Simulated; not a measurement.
# Al3Ga: a relaxation

The task: find the equilibrium cell of Al3Ga.

Method: DFT PBEsol, scalar-relativistic, plane waves, PAW.

### 1 The structure to begin with

It takes space group Pm-3m (No. 221, cubic). Conventional cell: a = 4.003 Å, b = 4.003 Å, c = 4.003 Å, α = 90.00°, β = 90.00°, γ = 90.00°. Around Al (site symmetry 4/mmm) lie 8 Al at 2.83 Å and 4 Ga at 2.83 Å. Ga (site symmetry m-3m) has 12 Al at 2.83 Å as nearest neighbours.

Coordinates:

```xyz
4
Lattice="4.0028 0.0000 0.0000 0.0000 4.0028 0.0000 0.0000 0.0000 4.0028" Properties=species:S:1:pos:R:3 pbc="T T T"
Al    2.0014    2.0014    0.0000
Al    0.0000    2.0014    2.0014
Al    2.0014    0.0000    2.0014
Ga    0.0000    0.0000    0.0000
```

Source of the structure: the Materials Project (structure only).

### 2 Probe: one point at the start

The input, input.yaml:

```yaml
crystal:
  lattice:
    - [4.00279187, 0.0, 0.0]
    - [0.0, 4.00279187, 0.0]
    - [0.0, 0.0, 4.00279187]
  atoms:
    - { symbol: Al, position: [0.5, 0.5, 0.0] }
    - { symbol: Al, position: [0.0, 0.5, 0.5] }
    - { symbol: Al, position: [0.5, 0.0, 0.5] }
    - { symbol: Ga, position: [0.0, 0.0, 0.0] }
basis:
  ecutwfc: 420
kpoints:
  mp_grid: { grid: [4, 4, 4] }
hamiltonian:
  xc: pbesol
scf:
  occupations: { method: gaussian, width: 0.1 }
output:
  forces: true
  stress: true
  eigenvalues: true
```

On the command line:

```bash
$ dft run input.yaml --threads 2 --pin off --max-ram 5120MiB --backend cpu --events-out ev --progress --plain --runs-dir out
```

Standard output, shortened:

```text
Warning: RAYON_NUM_THREADS=2 ignored (pool sized by the plan → 2); use --threads N
[...]
Pseudopotentials: kind: paw
Pseudopotential: Al, paw, valence charge 3, recommended cutoff 420 eV (normal), Al.paw
Pseudopotential: Ga, paw, valence charge 13, recommended cutoff 420 eV (normal), Ga.paw
Functional definition: PBEsol
[...]
Crystal: 4 atoms, lattice volume = 64.134 Å³
Basis set: ecut = 420 eV, 1237 PW (Γ), exchange–correlation on 54×54×54 points (8 copies of the dense FFT grid, shifted against one another)
Bands: 15, of which v1, the nominal top of the filled ones, is band 11 counted from 1 (10 counted from 0)
Symmetry: 48 space group operations
Space group: Pm-3m (ITA 221), of the structure as read, at distance tolerance 4.0e-5 Å
k-points: 10 of 64
[...]
SCF iter   1: F=—  HF=-5316.718534 eV  |F-HF|=—  |Δ(HF+E_count)|=         —  Δρ=2.54e-3  dr2=9.05e-3  ethr=1.77e-3  ⟨swp⟩=5.6  Hψ=854  notcnv=0
[...]
SCF iter   7: F=-5316.714676 eV  HF=-5316.714676 eV  |F-HF|=9.46e-9  |Δ(HF+E_count)|=   1.98e-7  Δρ=4.07e-6  dr2=5.83e-9  ethr=4.55e-10  ⟨swp⟩=7.9  Hψ=788  notcnv=0
[...]
SCF converged after 7 iterations
Free energy (F): -5316.714676 eV
[...]
E sigma→0 (E₀):  -5316.708547 eV
Entropy (-TS):   -0.012257 eV (-3.064 meV/atom)
Fermi energy:    8.761945 eV
[...]
--- Forces (eV/Å), atoms counted from 1 ---
  atom   1  Al     0.00000000    -0.00000000    -0.00000000
  atom   2  Al     0.00000000     0.00000000    -0.00000000
  atom   3  Al     0.00000000     0.00000000     0.00000000
  atom   4  Ga    -0.00000000    -0.00000000     0.00000000
[...]
--- Stress (GPa, compression-positive) ---
        2.354340       0.000000       0.000000
        0.000000       2.354340       0.000000
        0.000000       0.000000       2.354340
  P = ⅓ Tr σ = 2.3543 GPa (23.543 kbar)
--- Band table (eV; the first three rows and the last of 10) ---
  k-point 0: bands = ["-5.7524", "-5.7524", "-5.7265", "-5.7265", "-5.7265", "-2.5016", "6.0914", "6.0914", "6.0914", "6.5518", "7.9789", "7.9789", "14.6687", "14.6687", "14.6687"]
[...]
```

It took 1.4 s on 2 threads of AMD EPYC 7R43 (Zen 3), shared host; peak memory 0.33 GiB.

The probe gives pressure 2.4 GPa, largest force 0.00 eV/Å, gap on this mesh none (metal). By this gap the next run takes a mesh of 10×10×10.

### 3 The relaxation

input.yaml, as its differences from that of step 2:

```diff
@@ -13,3 +13,3 @@
 kpoints:
-  mp_grid: { grid: [4, 4, 4] }
+  mp_grid: { grid: [10, 10, 10] }
 hamiltonian:
@@ -22 +22,6 @@
   eigenvalues: true
+relax:
+  adjacent_minimum: "off"
+  f_tol: 0.005
+  max_steps: 80
+  cell: { stress_tol: 0.05 }
```

On the command line:

```bash
$ dft run input.yaml --threads 2 --pin off --max-ram 5120MiB --backend cpu --events-out ev --progress --plain --runs-dir out
```

Standard output:

```text
Warning: RAYON_NUM_THREADS=2 ignored (pool sized by the plan → 2); use --threads N
Engine: dft, x86_64-unknown-linux-gnu
[... 4 set-up lines as earlier in the session ...]
  exchange = pbesol_x
  correlation = pbesol_c
Crystal: 4 atoms, lattice volume = 64.134 Å³
Basis set: ecut = 420 eV, 1237 PW (Γ), exchange–correlation on 54×54×54 points (8 copies of the dense FFT grid, shifted against one another)
Bands: 15, of which v1, the nominal top of the filled ones, is band 11 counted from 1 (10 counted from 0)
[... 2 set-up lines as earlier in the session ...]
k-points: 56 of 1000
Non-local potential: Al, projectors of the file, l = 0: 2, l = 1: 2, l = 2: 1
Non-local potential: Ga, projectors of the file, l = 0: 2, l = 1: 2, l = 2: 3, l = 3: 1
PAW form: soft (Blöchl's): semilocal exchange-correlation on the pseudo side does not see the compensation charge
PAW frozen core: Al, regenerated for the run's functional, and the local potential with it (the file was generated under x = pbe(κ = 0.804, μ = 0.2195149727645171), c = pbe(β = 0.06672455060314922))
PAW frozen core: Ga, regenerated for the run's functional, and the local potential with it (the file was generated under x = pbe(κ = 0.804, μ = 0.2195149727645171), c = pbe(β = 0.06672455060314922))
PAW one-centre angular grid: Al, 110 points (default); XC on 64 Gauss nodes
PAW one-centre angular grid: Ga, 590 points (default); XC on 64 Gauss nodes
Initial density: superposition of atomic densities (neutral atoms: chi_scale 0, normalization atom), corrected by the library's trained network
Initial wavefunctions: pseudopotential atomic-orbital guess
Functional: x = pbesol(κ = 0.804, μ = 0.12345679012345678), c = pbesol(β = 0.046)
SCF iter   1: F=—  HF=-5316.756509 eV  |F-HF|=—  |Δ(HF+E_count)|=         —  Δρ=1.38e-3  dr2=2.13e-3  ethr=1.77e-3  ⟨swp⟩=6.3  Hψ=5077  notcnv=0
preconditioner: auto → Kerker (q_TF=auto, 2.283 Å⁻¹)  [metal: Δε(μ)=0.017 eV  Ē_g=11.953 eV  σ=0.100 eV  W_gap=0.09  n_scr=18 (ndim 8)  ℏωp=21.7 eV  f_vac=0.000  D(μ)=1.99/eV (n_scr^D=18)]
SCF iter   2: F=—  HF=-5316.755244 eV  |F-HF|=—  |Δ(HF+E_count)|=   1.26e-3  Δρ=8.98e-4  dr2=6.42e-4  ethr=9.67e-6  ⟨swp⟩=1.1  Hψ=1306  notcnv=0
SCF iter   3: F=—  HF=-5316.755261 eV  |F-HF|=—  |Δ(HF+E_count)|=   1.74e-5  Δρ=6.80e-4  dr2=2.15e-4  ethr=2.92e-6  ⟨swp⟩=2.4  Hψ=1392  notcnv=0
SCF iter   4: F=—  HF=-5316.755052 eV  |F-HF|=—  |Δ(HF+E_count)|=   2.09e-4  Δρ=1.84e-4  dr2=1.76e-5  ethr=9.78e-7  ⟨swp⟩=2.4  Hψ=1403  notcnv=0
SCF iter   5: F=—  HF=-5316.755061 eV  |F-HF|=—  |Δ(HF+E_count)|=   8.52e-6  Δρ=2.15e-5  dr2=2.84e-7  ethr=7.99e-8  ⟨swp⟩=2.0  Hψ=1428  notcnv=0
SCF iter   6: F=—  HF=-5316.755061 eV  |F-HF|=—  |Δ(HF+E_count)|=   9.38e-9  Δρ=1.67e-5  dr2=1.14e-7  ethr=4.55e-10  ⟨swp⟩=5.8  Hψ=4218  notcnv=0
SCF iter   7: F=-5316.755061 eV  HF=-5316.755061 eV  |F-HF|=1.63e-8  |Δ(HF+E_count)|=   4.67e-8  Δρ=4.85e-6  dr2=9.93e-9  ethr=4.55e-10  ⟨swp⟩=3.7  Hψ=2446  notcnv=0
SCF 1 converged in 7 iterations: F = -5316.755061 eV  dr2 = 9.93e-9
relax step   1: F+E_penalty+E_count = -5316.75506067 eV  Δ(F+E_penalty+E_count) = +0.000e0 eV  max|allowed force component| = 5.374e-30 eV/Å  Δτ_max = 0.0000 Å  P = +1.628 GPa  Ω = 64.134 Å³  (7 SCF iters, dr2 threshold 1.00e-7 eV, accepted)
Crystal: 4 atoms, lattice volume = 65.630 Å³
Basis set: ecut = 420 eV, 1309 PW (Γ), exchange–correlation on 54×54×54 points (8 copies of the dense FFT grid, shifted against one another)
Initial density: handed on by an earlier stage of this run
Initial wavefunctions: those handed on with the density
iter 1 solved again at ethr=3.85e-6 eV; its pass at ethr=3.10e-3 eV (dr2=8.47e-4 eV) is discarded
SCF iter   1: F=—  HF=-5316.761875 eV  |F-HF|=—  |Δ(HF+E_count)|=         —  Δρ=9.68e-4  dr2=9.00e-4  ethr=3.85e-6  ⟨swp⟩=2.0  Hψ=5558  notcnv=0
preconditioner: auto → Kerker (q_TF=auto, 2.274 Å⁻¹)  [metal: Δε(μ)=0.032 eV  Ē_g=11.866 eV  σ=0.100 eV  W_gap=0.18  n_scr=18 (ndim 8)  ℏωp=21.5 eV  f_vac=0.000  D(μ)=2.04/eV (n_scr^D=18)]
SCF iter   2: F=—  HF=-5316.761546 eV  |F-HF|=—  |Δ(HF+E_count)|=   3.29e-4  Δρ=5.80e-4  dr2=2.72e-4  ethr=3.85e-6  ⟨swp⟩=2.5  Hψ=1465  notcnv=0
SCF iter   3: F=—  HF=-5316.761469 eV  |F-HF|=—  |Δ(HF+E_count)|=   7.69e-5  Δρ=2.78e-4  dr2=5.52e-5  ethr=1.24e-6  ⟨swp⟩=2.0  Hψ=1152  notcnv=0
SCF iter   4: F=—  HF=-5316.761434 eV  |F-HF|=—  |Δ(HF+E_count)|=   3.52e-5  Δρ=5.85e-5  dr2=2.65e-6  ethr=2.51e-7  ⟨swp⟩=2.0  Hψ=1440  notcnv=0
SCF iter   5: F=-5316.761433 eV  HF=-5316.761433 eV  |F-HF|=4.91e-8  |Δ(HF+E_count)|=   1.10e-6  Δρ=1.19e-5  dr2=6.34e-8  ethr=1.82e-9  ⟨swp⟩=5.7  Hψ=4331  notcnv=0
SCF 2 converged in 5 iterations: F = -5316.761433 eV  dr2 = 6.34e-8
relax step   2: F+E_penalty+E_count = -5316.76143315 eV  Δ(F+E_penalty+E_count) = -6.372e-3 eV  max|allowed force component| = 4.442e-31 eV/Å  Δτ_max = 0.0000 Å  P = -0.099 GPa  Ω = 65.630 Å³  energy of the carried Pulay correction = -5.715e-4 eV  (5 SCF iters, dr2 threshold 4.00e-7 eV, accepted)
Crystal: 4 atoms, lattice volume = 65.543 Å³
iter 1 solved again at ethr=1.27e-8 eV; its pass at ethr=3.10e-3 eV (dr2=2.79e-6 eV) is discarded
SCF iter   1: F=—  HF=-5316.761465 eV  |F-HF|=—  |Δ(HF+E_count)|=         —  Δρ=5.75e-5  dr2=3.12e-6  ethr=1.27e-8  ⟨swp⟩=2.0  Hψ=5456  notcnv=0
preconditioner: auto → Kerker (q_TF=auto, 2.274 Å⁻¹)  [metal: Δε(μ)=0.011 eV  Ē_g=11.844 eV  σ=0.100 eV  W_gap=0.06  n_scr=18 (ndim 8)  ℏωp=21.5 eV  f_vac=0.000  D(μ)=2.05/eV (n_scr^D=18)]
SCF iter   2: F=—  HF=-5316.761495 eV  |F-HF|=—  |Δ(HF+E_count)|=   2.97e-5  Δρ=3.18e-5  dr2=8.28e-7  ethr=1.27e-8  ⟨swp⟩=2.6  Hψ=1456  notcnv=0
SCF iter   3: F=—  HF=-5316.761495 eV  |F-HF|=—  |Δ(HF+E_count)|=   3.27e-7  Δρ=1.50e-5  dr2=1.69e-7  ethr=3.76e-9  ⟨swp⟩=2.0  Hψ=1151  notcnv=0
SCF iter   4: F=-5316.761494 eV  HF=-5316.761494 eV  |F-HF|=3.63e-9  |Δ(HF+E_count)|=   9.50e-8  Δρ=3.76e-6  dr2=8.89e-9  ethr=1.11e-10  ⟨swp⟩=3.0  Hψ=3530  notcnv=0
SCF 3 converged in 4 iterations: F = -5316.761494 eV  dr2 = 8.89e-9
relax step   3: F+E_penalty+E_count = -5316.76149448 eV  Δ(F+E_penalty+E_count) = -6.133e-5 eV  max|allowed force component| = 1.109e-30 eV/Å  Δτ_max = 0.0000 Å  P = -0.004 GPa  Ω = 65.543 Å³  energy of the carried Pulay correction = -5.384e-4 eV  (4 SCF iters, dr2 threshold 2.44e-8 eV, accepted)
Initial wavefunctions: pseudopotential atomic-orbital guess (no wavefunctions were taken with the density)
iter 1 solved again at ethr=3.36e-7 eV; its pass at ethr=3.10e-3 eV (dr2=7.39e-5 eV) is discarded
SCF iter   1: F=—  HF=-5316.762114 eV  |F-HF|=—  |Δ(HF+E_count)|=         —  Δρ=3.28e-4  dr2=1.52e-6  ethr=3.36e-7  ⟨swp⟩=2.1  Hψ=7019  notcnv=0
preconditioner: auto → Kerker (q_TF=auto, 2.274 Å⁻¹)  [metal: Δε(μ)=0.012 eV  Ē_g=11.846 eV  σ=0.100 eV  W_gap=0.07  n_scr=18 (ndim 8)  ℏωp=21.5 eV  f_vac=0.000  D(μ)=2.05/eV (n_scr^D=18)]
SCF iter   2: F=—  HF=-5316.762102 eV  |F-HF|=—  |Δ(HF+E_count)|=   1.25e-5  Δρ=1.67e-4  dr2=4.52e-7  ethr=6.93e-9  ⟨swp⟩=2.1  Hψ=1469  notcnv=0
SCF iter   3: F=—  HF=-5316.762088 eV  |F-HF|=—  |Δ(HF+E_count)|=   1.36e-5  Δρ=1.52e-5  dr2=1.27e-8  ethr=2.05e-9  ⟨swp⟩=2.0  Hψ=1120  notcnv=0
SCF iter   4: F=—  HF=-5316.762088 eV  |F-HF|=—  |Δ(HF+E_count)|=   1.34e-7  Δρ=2.34e-6  dr2=1.26e-9  ethr=5.76e-11  ⟨swp⟩=2.0  Hψ=1465  notcnv=0
SCF iter   5: F=—  HF=-5316.762088 eV  |F-HF|=—  |Δ(HF+E_count)|=   2.06e-9  Δρ=3.20e-7  dr2=9.03e-11  ethr=5.73e-12  ⟨swp⟩=2.6  Hψ=1404  notcnv=0
SCF iter   6: F=-5316.762088 eV  HF=-5316.762088 eV  |F-HF|=5.46e-12  |Δ(HF+E_count)|=  2.18e-11  Δρ=1.13e-7  dr2=4.57e-12  ethr=1.00e-12  ⟨swp⟩=4.4  Hψ=3036  notcnv=0
SCF 4 converged in 6 iterations: F = -5316.762088 eV  dr2 = 4.57e-12
relax step   4: F+E_penalty+E_count = -5316.76208779 eV  Δ(F+E_penalty+E_count) = -5.933e-4 eV  max|allowed force component| = 1.890e-30 eV/Å  Δτ_max = 0.0000 Å  P = +0.009 GPa  Ω = 65.543 Å³  stress off target by 8.84e-3 GPa  SCF on the basis re-selected at this cell (its energy is not comparable with the rows above)  (6 SCF iters)
basis re-selected at this cell: Δ(F+E_penalty+E_count) = -5.933e-4 eV, ΔP = +0.013 GPa vs the last step (what re-selecting the basis moved, of the pressure what is left beyond the Pulay correction that the steps carried, after the strain that the cell walked since its last selection, with what the two solves' SCF thresholds leave and, on support functions, any second-order correction that the steps lacked; it is no measure of the basis error at this ecutwfc). This SCF's stress stands 8.84e-3 GPa from its target on what of the cell is left free (relax.cell.stress_tol is 5.00e-2 GPa) and its largest allowed force component is 1.89e-30 eV/Å (relax.f_tol is 5.00e-3 eV/Å): within both
SCF converged after 6 iterations
Free energy (F): -5316.762088 eV
Harris-Foulkes:  -5316.762088 eV  (|F-HF|=5.46e-12)
Internal energy: -5316.751834 eV  (E = F + TS)
E sigma→0 (E₀):  -5316.756961 eV
Entropy (-TS):   -0.010254 eV (-2.564 meV/atom)
Fermi energy:    8.972445 eV
--- Per-component energies (eV) ---
  E_band       = -7.663156
  E_kinetic    = 184.756504
  E_local      = -2249.450734  (includes V_loc(G=0)·N_el)
  E_nonlocal   = 455.338495
  E_hartree    = 1083.284609
  E_xc         = -187.749947
  E_vxc        = -146.809791  (∫ρ·V_xc dr)
  E_paw        = -3311.208732  (= ΣΔE_a)
  E_vpaw       = -418.066732  (= ΣTr[D̂ρ^β])
  E_aug_tail   = -0.000120  (compensation charges beyond the density's cutoff)
  E_ewald      = -1292.642304
  E_core_change = 0.920395  (= ΣΔE_core)
  E_smearing   = -0.010254  (= −TS)
  E_closure    = -0.000000  (closes the sum)
  Σ components = -5316.762088   (vs F -5316.762088, Δ=0.00e0)
--- Forces (eV/Å), atoms counted from 1 ---
  atom   1  Al     0.00000000    -0.00000000     0.00000000
  atom   2  Al     0.00000000     0.00000000     0.00000000
  atom   3  Al    -0.00000000     0.00000000     0.00000000
  atom   4  Ga     0.00000000     0.00000000     0.00000000
  max |Σ_I F_I| component: 1.91e-30 eV/Å
--- Stress (GPa, compression-positive) ---
        0.008844       0.000000       0.000000
        0.000000       0.008844      -0.000000
        0.000000      -0.000000       0.008844
  P = ⅓ Tr σ = 0.0088 GPa (0.088 kbar)
--- Band table (eV; the first three rows and the last of 56) ---
  k-point 0: bands = ["-5.9881", "-5.9881", "-5.9630", "-5.9630", "-5.9630", "-2.5960", "5.8979", "5.8979", "5.8979", "6.3241", "7.6975", "7.6975", "14.3323", "14.3323", "14.3323"]
  k-point 1: bands = ["-5.9878", "-5.9853", "-5.9641", "-5.9641", "-5.9628", "-2.5046", "4.6831", "5.9875", "5.9875", "6.7772", "7.7836", "8.7061", "12.9818", "12.9818", "13.5836"]
  k-point 2: bands = ["-5.9868", "-5.9781", "-5.9673", "-5.9673", "-5.9625", "-2.2307", "3.2300", "6.2552", "6.2552", "7.1050", "8.0411", "10.5645", "11.5279", "11.5279", "12.3210"]
  k-point 55: bands = ["-5.9947", "-5.9947", "-5.9947", "-5.9375", "-5.9375", "3.0725", "4.2125", "4.2125", "4.2125", "4.2779", "4.7615", "4.7615", "4.7615", "20.0765", "20.0765"]
--- Relaxed structure (3 steps of the walk, 3 accepted, 1 SCFs on fresh bases) ---
  F+E_penalty+E_count = -5316.76208779 eV   max|allowed force component| = 1.890e-30 eV/Å   (the final SCF, on the basis selected at the relaxed cell)
  cell:  # Å, volume = 65.5426 Å³
    - [4.031883004228023, 2.567906592516314e-34, -1.925929944387236e-34]
    - [3.8518598887744713e-34, 4.031883004228023, -9.62964972193618e-35]
    - [0.0, -9.62964972193618e-35, 4.031883004228023]
  atoms:
    - { symbol: Al, position: [0.49999999999999994, 0.49999999999999994, -2.4057333068222182e-35] }
    - { symbol: Al, position: [-2.1411026430717716e-33, 0.49999999999999994, 0.49999999999999994] }
    - { symbol: Al, position: [0.49999999999999994, 1.4434399840933284e-34, 0.49999999999999994] }
    - { symbol: Ga, position: [2.2533701973901407e-33, 4.8114666136444397e-35, 8.019111022740736e-36] }
```

Run time: 11 s. Hardware: 2 threads of AMD EPYC 7R43 (Zen 3), shared host; peak memory 0.42 GiB.

Relaxation path:

| step | E - E(step 1) (eV/cell) | largest force component (eV/Å) | pressure (GPa) | volume (Å³) |
| --- | --- | --- | --- | --- |
| 1 | 0.0000 | 0.0000 | 1.63 | 64.13 |
| 2 | -0.0064 | 0.0000 | -0.10 | 65.63 |
| 3 | -0.0064 | 0.0000 | 0.00 | 65.54 |
| 4 | -0.0070 | 0.0000 | 0.01 | 65.54 |

Step 1 is the start. Step 4 repeats the geometry before it on a plane-wave basis chosen anew for that cell, so its energy need not be comparable with the rows above.

|  | before | after | change |
| --- | --- | --- | --- |
| a (Å) | 4.003 | 4.032 | +0.7 % |
| b (Å) | 4.003 | 4.032 | +0.7 % |
| c (Å) | 4.003 | 4.032 | +0.7 % |
| volume (Å³/atom) | 16.03 | 16.39 | +2.2 % |
| shortest distance (Å) | 2.830 | 2.851 | +0.7 % |
| space group (0.01 Å) | Pm-3m | Pm-3m | same |

The run keeps the 48 symmetry operations of the start, so it could not have lowered the symmetry.

### 4 Changed: occupations.method tetrahedron, accuracy medium, width left out

The input, input.yaml:

```yaml
crystal:
  lattice:
    - [4.0318830042, 0.0, 0.0]
    - [0.0, 4.0318830042, 0.0]
    - [0.0, 0.0, 4.0318830042]
  atoms:
    - { symbol: Al, position: [0.5, 0.5, 0.0] }
    - { symbol: Al, position: [0.0, 0.5, 0.5] }
    - { symbol: Al, position: [0.5, 0.0, 0.5] }
    - { symbol: Ga, position: [0.0, 0.0, 0.0] }
basis:
  ecutwfc: 420
kpoints:
  mp_grid: { grid: [10, 10, 10] }
hamiltonian:
  xc: pbesol
scf:
  occupations: { method: tetrahedron }
output:
  forces: true
  eigenvalues: true
  stress: true
accuracy: medium
```

On the command line:

```bash
$ dft run input.yaml --threads 2 --pin off --max-ram 5120MiB --backend cpu --events-out ev --progress --plain --runs-dir out
```

Standard output, shortened:

```text
Warning: output.forces, output.stress, relax.cell or npt_langevin: where a Kohn–Sham band that disperses or a degenerate level is filled in part under the method tetrahedron, the forces or the stress that this run publishes need not agree with its energy (scf.occupations.method in the [...]
Warning: RAYON_NUM_THREADS=2 ignored (pool sized by the plan → 2); use --threads N
[...]
[... 4 set-up lines as earlier in the session ...]
[...]
Crystal: 4 atoms, lattice volume = 65.543 Å³
Basis set: ecut = 420 eV, 1309 PW (Γ), exchange–correlation on 54×54×54 points (8 copies of the dense FFT grid, shifted against one another)
Bands: 15, of which v1, the nominal top of the filled ones, is band 11 counted from 1 (10 counted from 0)
[... 2 set-up lines as earlier in the session ...]
k-points: 56 of 1000
[...]
SCF converged after 7 iterations
Stability not checked: this state was not tested for a lower state beside it, because cold or Methfessel-Paxton smearing, or corrected tetrahedra, fill the levels in a way that the test cannot read (fill_not_monotonic; see scf.lower_state_search)
Free energy (F): -5316.760521 eV
[...]
E sigma→0 (E₀):  -5316.760521 eV
Entropy (-TS):   -0.000042 eV (-0.010 meV/atom)
Fermi energy:    8.906333 eV
[...]
--- Forces (eV/Å), atoms counted from 1 ---
  atom   1  Al     0.00000000     0.00000000    -0.00000000
  atom   2  Al     0.00000000     0.00000000    -0.00000000
  atom   3  Al    -0.00000000     0.00000000     0.00000000
  atom   4  Ga     0.00000000    -0.00000000     0.00000000
[...]
--- Stress (GPa, compression-positive) ---
       -0.190065       0.000000       0.000000
        0.000000      -0.190065       0.000000
       -0.000000       0.000000      -0.190065
  P = ⅓ Tr σ = -0.1901 GPa (-1.901 kbar)
--- Band table (eV; the first three rows and the last of 56) ---
  k-point 0: bands = ["-5.9712", "-5.9712", "-5.9459", "-5.9459", "-5.9459", "-2.5951", "5.8981", "5.8981", "5.8981", "6.3295", "7.6950", "7.6950", "14.3355", "14.3355", "14.3355"]
[...]
```

It took 1.9 s on 2 threads of AMD EPYC 7R43 (Zen 3), shared host; peak memory 0.37 GiB.

| run | ending | energy change | pressure (GPa) | gap (eV) | force (eV/Å) | cycles | time |
| --- | --- | --- | --- | --- | --- | --- | --- |
| step 3 | converged | 0 | 0.0 | 0.00 | 0.00 | - | 11 s |
| variant | converged | -0.9 meV/atom (σ→0) | -0.2 | 0.00 | 0.00 | 7 | 1.9 s |

Changing the smearing and accuracy level moves the energy by -0.9 meV/atom (σ→0 values).

### 5 Summary of results

| quantity | value |
| --- | --- |
| relaxed cell | a = 4.032 Å, b = 4.032 Å, c = 4.032 Å, α = 90.00°, β = 90.00°, γ = 90.00° |
| space group (0.01 Å) | Pm-3m (No. 221) |
| volume | 16.39 Å³/atom |
| formation energy (elements from runs with the same settings, not shown) | +0.02 eV/atom |
| gap on the mesh | none (metal) |
| step 4, run with occupations.method tetrahedron, accuracy medium, width left out (against step 3) | -0.9 meV/atom |

**Reading.** Relaxation raised the volume by 2.2 %.
